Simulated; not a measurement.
Here is a calculation.

Contents of input.yaml:

```yaml
crystal:
  lattice:
    - [3.53145, 0.0, 0.0]
    - [0.0, 3.53145, 0.0]
    - [0.0, 0.0, 3.53145]
  atoms:
    - { symbol: Eu, position: [0.5, 0.5, 0.5], spin: 7.0 }
    - { symbol: Mo, position: [0.0, 0.0, 0.0], spin: 1.0 }
hamiltonian:
  xc: r2scan
  pseudopotentials: { kind: paw }
magnetization:
  spin_polarized: true
kpoints:
  mp_grid: { grid: [6, 6, 6] }
scf:
  occupations: { method: fermi_dirac, width: 0.05 }
output:
  forces: true
  stress: true
  eigenvalues: true
```

Potentials or basis: built-in PAW.

Command:

```console
$ dft run input.yaml --threads 2 --pin off --max-ram 5632MiB --backend cpu --events-out ev --progress --plain --runs-dir out
```

Problem. What does it give for the site moments?

Solution. Eu +6.49; Mo -2.24 μB.

Problem. Estimate the absolute moment.

Solution. 9.10 μB per cell.

Caveat: the magnetic or orbital state may not be the lowest; spin-orbit coupling is left out, which moves the levels of the heavy elements; without U or exact exchange the f levels are misplaced, which can close gaps and shift moments and volumes; the starting moments weren't kept. The state reached can hang on the start; a lower one may exist.

Cost: the r2SCAN single point behind this (2 atoms in its input) took 10 s of wall time on 2 threads of Arm Neoverse V2, with a peak memory of 0.46 GiB. The host was shared, so the time is rough. The program was a development build.
